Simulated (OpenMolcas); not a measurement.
**CH6FNSi (SMILES CN[SiH2]F), step by step**

Aim: a single-point energy (HF/ANO-RCC-MB), then a single-point energy (CASSCF(2,2)/ANO-RCC-VDZP), then an energy scan (CASPT2(2,2)/ANO-RCC-VDZP), then the energy along one coordinate (SC-NEVPT2(2,2)/ANO-RCC-VDZP), then the energy along one coordinate (MC-PDFT[tPBE](2,2)/ANO-RCC-VDZP) of CH6FNSi. 

The calculation is run with OpenMolcas 26.06.

**1. The system as given**

CH6FNSi: 10 atoms, total charge 0, spin state singlet. As SMILES, `CN[SiH2]F`. The shape is that of a PBE0-D4/def2-TZVP optimisation. This is one conformer, not always the lowest.

Bond lengths: C1–N2 1.449 Å, N2–Si3 1.693 Å, Si3–F4 1.606 Å, C1–H5 1.096 Å, C1–H6 1.094 Å, C1–H7 1.092 Å, N2–H8 1.007 Å, Si3–H9 1.480 Å, Si3–H10 1.481 Å. Some angles: C1–N2–Si3 125.5°, N2–Si3–F4 114.8°, C1–N2–H8 113.9°, Si3–N2–H8 118.7°, N2–C1–H5 112.9°, N2–C1–H6 111.2°, N2–C1–H7 109.4°, N2–Si3–H9 108.0°, N2–Si3–H10 108.5°, F4–Si3–H9 106.1°.

**2. The energy at HF/ANO-RCC-MB (DKH2) (run 1)**

Input file geom.xyz:

```xyz
10

C     -0.849800     0.857200    -0.709100
N     -0.509200    -0.078400     0.343000
Si     1.025800    -0.740400     0.610900
F      1.444900    -1.904300    -0.413400
H     -1.310500     0.373600    -1.577700
H     -1.532000     1.630300    -0.344200
H      0.055800     1.360600    -1.055300
H     -1.307300    -0.518400     0.772500
H      1.028500    -1.356200     1.956800
H      2.036700     0.324700     0.419600
```

Input file step1.inp:

```
* CH6FNSi Hartree-Fock

&gateway
 coord = geom.xyz
 basis = ANO-RCC-MB
 group = NoSym

&seward

&scf
 prorbitals = 0

&localisation
 occupied
 freeze
 pipek-mezey

&localisation
 fileorb = $Project.LocOrb
 virtual
 pipek-mezey
```

Launch:

```bash
$ export MOLCAS_MEM=1860
$ pymolcas step1.inp > step1.log
```

What it wrote, shortened:

```text
--- Start Module: gateway ---
[...]
--- Stop Module: gateway /rc=_RC_ALL_IS_WELL_ ---
[...]
      Basis functions           30
[...]
       Convergence after   9 Iterations
[...]
::    Total SCF energy                               -484.7202604623
[...]
      Total spin, S                                     0.0000000000
[...]
      Total electronic charge=   42.000000
      Total            charge=   -0.000000
[...]
      Dipole Moment (debye):
      Origin of the operator (angstrom)=    0.4781   -0.5805    0.0722
                   X= -1.4526E+00               Y=  1.3418E+00               Z=  9.4926E-01           Total=  2.1935E+00
      Quadrupole Moment (debye*angstrom):
[...]
--- Start Module: localisation ---
[...]
--- Stop Module: localisation /rc=_RC_ALL_IS_WELL_ ---
--- Start Module: localisation ---
[...]
--- Stop Module: localisation /rc=_RC_ALL_IS_WELL_ ---
[...]
```

Wall time 2.2 s (1 thread of Intel Xeon 6975P-C (Granite Rapids), shared host); peak memory 0.41 GiB.

**3. The energy at CASSCF(2,2)/ANO-RCC-VDZP (DKH2, RICD fitting) (run 2)**

geom.xyz is that of step 2.

Input file step2.input:

```
* CH6FNSi CASSCF
&gateway
coord = geom.xyz
basis = ANO-RCC-MB
group = NoSym
&seward
&rasscf
fileorb = $CurrDir/step1.LocOrb
alter = 2
1 19 21
1 22 23
spin = 1
nactel = 2 0 0
inactive = 20
ras2 = 2
orblisting = Nothing
>>> COPY $Project.RunFile RUNFIL1
>>> COPY $Project.RasOrb INPORB
&gateway
coord = geom.xyz
basis = ANO-RCC-VDZP
group = NoSym
ricd
&seward
>>> COPY $Project.RunFile RUNFIL2
&expbas
&rasscf
fileorb = $Project.ExpOrb
spin = 1
nactel = 2 0 0
inactive = 20
ras2 = 2
orblisting = Nothing
orbappear = Compact
```

Launch:

```bash
$ export MOLCAS_MEM=1860
$ pymolcas step2.input > step2.log
```

What it wrote, shortened:

```text
--- Start Module: gateway ---
[...]
      Basis functions           30
[...]
      Number of active orbitals                  2
[...]
      Spin quantum number                      0.0
[...]
      Active orbitals                            2
[...]
      Number of CSFs                             3
[...]
      Number of root(s) required                 1
[...]
      Convergence after 13 iterations
[...]
      printout of CI-coefficients larger than  0.05 for root  1
      energy=    -484.731558
      conf/sym  11     Coeff  Weight
             1  20   0.99609 0.99219
             3  02  -0.08837 0.00781
      Natural orbitals and occupation numbers for root  1
      sym 1:   1.984383   0.015617
      ************************************************************************************************************************
      *                                                    Final results                                                     *
[...]
::    RASSCF root number  1 Total energy:   -484.73155808
[...]
      Basis functions           90
[...]
      Convergence after 21 iterations
[...]
::    RASSCF root number  1 Total energy:   -485.09427608
[...]
      Total electronic charge=   42.000000
      Total            charge=   -0.000000
[...]
```

It took 8.1 s on 1 thread of Intel Xeon 6975P-C (Granite Rapids), shared host; peak memory 0.41 GiB.

**4. The energy along one coordinate at CASPT2(2,2)/ANO-RCC-VDZP (DKH2, RICD fitting, ipea shift 0.25 Eh, pt2 variant SS) (run 3)**

Input file step3.input:

```
>>> COPY $CurrDir/step2.RasOrb $Project.RasOrb
>>> ForEach K in (1, 2, 3, 4, 5, 6, 7, 8, 9)

&GATEWAY
 Coord = $CurrDir/point$K.xyz
 Basis = ANO-RCC-VDZP
 Group = NoSym
 RICD

&SEWARD

&RASSCF
 FileOrb = $Project.RasOrb
 Spin = 1
 Nactel = 2 0 0
 Inactive = 20
 Ras2 = 2
 OrbListing = Nothing
 OrbAppear = Compact

&CASPT2
 Imaginary = 0.2
 Frozen = 8
>>> EndDo
```

Launch:

```bash
$ export MOLCAS_MEM=1860
$ pymolcas step3.input > step3.log
```

What it wrote:

```text
--- Start Module: gateway ---

                                              &GATEWAY

                       available to each process: 1.9 GB of memory, 1 thread

++    Symmetry information:
      ---------------------

                    Character Table for C1

                             E
                    a        1  x, y, xy, Rz, z, xz, Ry, yz, Rx, I
--

++    Basis set information:
      ----------------------

      Basis set label: C.ANO-RCC...3S2P1D.

      Electronic valence basis set:
      ------------------
      Associated Effective Charge   6.000000 au
      Associated Actual Charge      6.000000 au
      Nuclear Model: Point charge

      Shell  nPrim  nBasis  Cartesian Spherical Contaminant
         s      14       3        X
         p       9       2        X
         d       4       1                 X

      Basis set label: N.ANO-RCC...3S2P1D.

      Electronic valence basis set:
      ------------------
      Associated Effective Charge   7.000000 au
      Associated Actual Charge      7.000000 au
      Nuclear Model: Point charge

      Shell  nPrim  nBasis  Cartesian Spherical Contaminant
         s      14       3        X
         p       9       2        X
         d       4       1                 X

      Basis set label: SI.ANO-RCC...4S3P1D.

      Electronic valence basis set:
      ------------------
      Associated Effective Charge  14.000000 au
      Associated Actual Charge     14.000000 au
      Nuclear Model: Point charge

      Shell  nPrim  nBasis  Cartesian Spherical Contaminant
         s      17       4        X
         p      12       3        X
         d       5       1                 X

      Basis set label: F.ANO-RCC...3S2P1D.

      Electronic valence basis set:
      ------------------
      Associated Effective Charge   9.000000 au
      Associated Actual Charge      9.000000 au
      Nuclear Model: Point charge

      Shell  nPrim  nBasis  Cartesian Spherical Contaminant
         s      14       3        X
         p       9       2        X
         d       4       1                 X

      Basis set label: H.ANO-RCC...2S1P.

      Electronic valence basis set:
      ------------------
      Associated Effective Charge   1.000000 au
      Associated Actual Charge      1.000000 au
      Nuclear Model: Point charge

      Shell  nPrim  nBasis  Cartesian Spherical Contaminant
         s       8       2        X
         p       4       1        X
--

++    Molecular structure info:
      -------------------------

                    ************************************************
                    **** Cartesian Coordinates / bohr, angstrom ****
                    ************************************************

     Center  Label                x              y              z                     x              y              z
        1      C1              -1.316334       1.494996      -1.289470             -0.696574       0.791118      -0.682358
        2      N2              -0.672693      -0.273031       0.698711             -0.355974      -0.144482       0.369742
        3      SI3              1.938481      -1.399153       1.154434              1.025800      -0.740400       0.610900
[... 6 lines of this table left out ...]
       10      H10              3.848805       0.613594       0.792929              2.036700       0.324700       0.419600

                    ***************************************
                    *    InterNuclear Distances / bohr    *
                    ***************************************

               1 C1            2 N2            3 SI3           4 F4            5 H5            6 H6
    1 C1       0.000000
    2 N2       2.737345        0.000000
    3 SI3      4.994255        2.879942        0.000000
    4 F4       6.525311        4.983082        3.035055        0.000000
[... 5 lines of this table left out ...]
   10 H10      5.638432        4.608571        2.798424        4.633706        7.092106        7.006049

               7 H7            8 H8            9 H9           10 H10
    7 H7       0.000000
    8 H8       5.583345        0.000000
    9 H9       7.701696        4.891113        0.000000
   10 H10      4.772485        6.310604        4.707230        0.000000

                    *******************************************
                    *    InterNuclear Distances / angstrom    *
                    *******************************************

               1 C1            2 N2            3 SI3           4 F4            5 H5            6 H6
    1 C1       0.000000
    2 N2       1.448541        0.000000
    3 SI3      2.642846        1.524000        0.000000
    4 F4       3.453046        2.636933        1.606082        0.000000
[... 5 lines of this table left out ...]
   10 H10      2.983730        2.438751        1.480862        2.452052        3.752981        3.707441

               7 H7            8 H8            9 H9           10 H10
    7 H7       0.000000
    8 H8       2.954579        0.000000
    9 H9       4.075562        2.588266        0.000000
   10 H10      2.525490        3.339428        2.490959        0.000000

[... 170 lines left out ...]
      Convergence after 17 iterations
[... 12 lines left out ...]
      conf/sym  11     Coeff  Weight
[... 14 lines left out ...]
      RASSCF energy for state  1                   -485.06764472
[... 42 lines left out ...]
      Dipole Moment (debye):
[... 109 lines left out ...]
      Imaginary shift                            0.20
[... 49 lines left out ...]
      Total energy:            -485.6713991180
[... 317 lines left out ...]
                                         RASSCF iterations: Energy and convergence statistics
[... 21 lines left out ...]
      energy=    -485.094276
[... 11 lines left out ...]
++    Final optimization conditions:
[... 17 lines left out ...]
      Von Neumann Entropy (Root   1) =  0.06689
[... 97 lines left out ...]
 ###    WARNING: User changed nr of frozen orbitals.                         ###
[... 87 lines left out ...]
      Reference energy:        -485.0942761397
[... 251 lines left out ...]
      Nuclear repulsion energy =  173.55338992
[... 89 lines left out ...]
      printout of CI-coefficients larger than  0.05 for root  1
[... 9 lines left out ...]
      *                                                    Final results                                                     *
[... 19 lines left out ...]
::    RASSCF root number  1 Total energy:   -485.08372292
[... 86 lines left out ...]
      Spin density orbitals for root   1 are written to the SPDORB.1 file
[... 99 lines left out ...]
  FINAL CASPT2 RESULT:
[... 25 lines left out ...]
::    CASPT2 Root  1     Total energy:   -485.68819937
[... 315 lines left out ...]
      Note: transformation to natural orbitals
[... 8 lines left out ...]
      Natural orbitals and occupation numbers for root  1
[... 20 lines left out ...]
      Final state energy(ies):
[... 88 lines left out ...]
      Natural orbitals for root   1 are written to the RASORB.1 file
[... 72 lines left out ...]
 Compute H0 matrices for state    1
[... 35 lines left out ...]
      Reference weight:           0.84275
[... 325 lines left out ...]
      Convergence after 17 iterations
[... 12 lines left out ...]
      conf/sym  11     Coeff  Weight
[... 14 lines left out ...]
      RASSCF energy for state  1                   -484.98518503
[... 42 lines left out ...]
      Dipole Moment (debye):
[... 107 lines left out ...]
      Imaginary shift                            0.20
[... 50 lines left out ...]
      Total energy:            -485.5845251324
[... 317 lines left out ...]
                                         RASSCF iterations: Energy and convergence statistics
[... 21 lines left out ...]
      energy=    -484.943143
[... 11 lines left out ...]
++    Final optimization conditions:
[... 17 lines left out ...]
      Von Neumann Entropy (Root   1) =  0.74650
[... 94 lines left out ...]
 ###    WARNING: User changed nr of frozen orbitals.                         ###
[... 87 lines left out ...]
      Reference energy:        -484.9431434286
[... 253 lines left out ...]
      Nuclear repulsion energy =  144.38399067
[... 89 lines left out ...]
      printout of CI-coefficients larger than  0.05 for root  1
[... 9 lines left out ...]
      *                                                    Final results                                                     *
[... 19 lines left out ...]
::    RASSCF root number  1 Total energy:   -484.94465631
[... 83 lines left out ...]
      Spin density orbitals for root   1 are written to the SPDORB.1 file
[... 96 lines left out ...]
  FINAL CASPT2 RESULT:
[... 28 lines left out ...]
::    CASPT2 Root  1     Total energy:   -485.52796133
[... 314 lines left out ...]
      Note: transformation to natural orbitals
[... 8 lines left out ...]
      Natural orbitals and occupation numbers for root  1
[... 20 lines left out ...]
      Final state energy(ies):
[... 85 lines left out ...]
      Natural orbitals for root   1 are written to the RASORB.1 file
[... 72 lines left out ...]
 Compute H0 matrices for state    1
[... 32 lines left out ...]
      Reference weight:           0.84653
[... 327 lines left out ...]
      Convergence after 13 iterations
[... 12 lines left out ...]
      conf/sym  11     Coeff  Weight
[... 14 lines left out ...]
      RASSCF energy for state  1                   -484.94828039
[... 42 lines left out ...]
      Dipole Moment (debye):
[... 26 lines left out ...]
      Total       -0.1670  -0.3286   0.8062  -0.5529   0.0961   0.0916   0.1018   0.2065  -0.1266  -0.1271
--

      Natural Bond Order analysis for root number:  1

++    Natural Bond Order analysis
      ---------------------------
      Based on LoProp computed density
      -------------------------------------------------------------------------------------
      Atom A       Atom B       Bond Order
      -------------------------------------------------------------------------------------
      NBO located      0.996 non-bonded electrons on atom C1
      NBO located      0.998 non-bonded electrons on atom N2
      NBO located      0.997 non-bonded electrons on atom SI3
      NBO located      1.000 non-bonded electrons on atom SI3
      NBO located      1.000 non-bonded electrons on atom SI3
      NBO located      0.998 non-bonded electrons on atom SI3
      NBO located      0.999 non-bonded electrons on atom SI3
      NBO located      1.000 non-bonded electrons on atom F4
      NBO located      1.000 non-bonded electrons on atom F4
      The remaining   14.721 electrons are to be considered as diffuse
--

--

      Average orbitals are written to the RASORB file
      Natural orbitals for root   1 are written to the RASORB.1 file
      Spin density orbitals for root   1 are written to the SPDORB.1 file

--- Stop Module: rasscf /rc=_RC_ALL_IS_WELL_ ---
--- Module rasscf spent 2 seconds ---

--- Start Module: caspt2 ---

                                              &CASPT2

                       available to each process: 1.9 GB of memory, 1 thread

 ###############################################################################
 ###    WARNING: User changed nr of frozen orbitals.                         ###
 ###############################################################################

++    Wave function specifications:
      -----------------------------

      Number of closed shell electrons          24
      Number of electrons in active shells       2
      Max number of holes in RAS1 space          0
      Max number of electrons in RAS3 space      0
      Number of inactive orbitals               12
      Number of active orbitals                  2
      Number of secondary orbitals              68
      Spin quantum number                      0.0
      State symmetry                             1
      Number of CSFs                             3
      Number of CASSCF root(s) available         1
      CASPT2 state passed to geometry opt.       1
      A file JOBMIX will be created
      This is a CASSCF or RASSCF reference function
--

++    Orbital specifications:
      -----------------------

      Symmetry species                           1
                                                 a
      Frozen orbitals                            8
      Inactive orbitals                         12
      Active orbitals                            2
      Secondary orbitals                        68
      Deleted orbitals                           0
      Number of basis functions                 90
--

++    CASPT2 specifications:
      ----------------------

      Type of calculation                        SS-CASPT2
      Fock operator                              state-specific
      IPEA shift                                 0.25
      Real shift                                 0.00
      Imaginary shift                            0.20
      The input orbitals will be transformed to quasi-canonical
--

--------------------------------------------------------------------------------
 Estimated memory requirements:
  POLY3 :                   250070
  RHS:                      642872
  SIGMA :                   615976
  PRPCTL:                        0
 Available workspace:    232484812

++ CASPT2 computation for group   1

********************************************************************************
 Multi-State initialization phase begins for group   1
--------------------------------------------------------------------------------
********************************************************************************
 Compute H0 matrices for state    1
--------------------------------------------------------------------------------
--------------------------------------------------------------------------------
 H0 matrices have been computed.

********************************************************************************
  CASPT2 EQUATION SOLUTION
--------------------------------------------------------------------------------

  Total nr of CASPT2 parameters:
   Before reduction:      480680
   After  reduction:      469744

 Variance of |WF0>:       2.2369372741

 The contributions to the second order correlation energy in atomic units.
-----------------------------------------------------------------------------------------------------------------------------
  IT.      VJTU        VJTI        ATVX        AIVX        VJAI        BVAT        BJAT        BJAI        TOTAL       RNORM
-----------------------------------------------------------------------------------------------------------------------------
   1    -0.000000   -0.000001   -0.000000   -0.010702   -0.019667   -0.000011   -0.055952   -0.491300   -0.577633    0.001318
   2    -0.000000   -0.000001   -0.000000   -0.010751   -0.019674   -0.000011   -0.055997   -0.491318   -0.577752    0.000165
   3    -0.000000   -0.000001   -0.000000   -0.010753   -0.019674   -0.000011   -0.055997   -0.491317   -0.577753    0.000018
   4    -0.000000   -0.000001   -0.000000   -0.010753   -0.019673   -0.000011   -0.055996   -0.491316   -0.577751    0.000001
-----------------------------------------------------------------------------------------------------------------------------

  FINAL CASPT2 RESULT:

      Reference energy:        -484.9482803872
      E2 (Non-variational):      -0.5777513394
      Shift correction:          -0.0026960133
      E2 (Variational):          -0.5804473526
      Total energy:            -485.5287277399
      Residual norm:              0.0000000996
      Reference weight:           0.84678

      Contributions to the CASPT2 correlation energy
      Active & Virtual Only:         -0.0000112968
      One Inactive Excited:          -0.0667488950
      Two Inactive Excited:          -0.5109911476

++ Denominators, etc.
--------------------------------------------------------------------------------------------------------------
 Report on small energy denominators, large coefficients, and large energy contributions.
CASE  SYMM ACTIVE-MIX  NON-ACTIVE INDICES          DENOMINATOR     RHS VALUE       COEFFICIENT     CONTRIBUTION
BJAIP    1  Se1.039 In1.017 Se1.039 In1.017         2.29461816      0.05885531     -0.02564698     -0.00150946
BJAIP    1  Se1.046 In1.017 Se1.046 In1.017         2.75778488      0.07470664     -0.02701124     -0.00201792
BJAIP    1  Se1.031 In1.019 Se1.031 In1.019         1.53140911      0.04207249     -0.02689572     -0.00113157
BJAIM    1  Se1.082 In1.013 Se1.082 In1.014         7.09320897     -0.21918815      0.03087900     -0.00676831
--

   (Skipping property calculation,
    use PROP keyword to activate)
--

  Total CASPT2 energies:
::    CASPT2 Root  1     Total energy:   -485.52872774

  A NEW JOBIPH FILE NAMED 'JOBMIX' IS PREPARED.
********************************************************************************
--- Stop Module: caspt2 /rc=_RC_ALL_IS_WELL_ ---

>>> END FOREACH

.##################.
.# Happy landing! #.
.##################.

    Timing: Wall=52.30 User=45.65 System=6.15
```

Wall time 53 s (1 thread of Intel Xeon 6975P-C (Granite Rapids), shared host); peak memory 0.083 GiB.

The scan, from its lowest point:

```tsv
Si3–N2 (Å)	energy (kJ/mol)
1.524	71.4
1.693	0.0
1.862	27.3
2.116	137.2
2.455	299.5
2.878	436.0
3.386	448.0
4.063	444.8
5.079	446.0
```

[end of part 1 of 3]
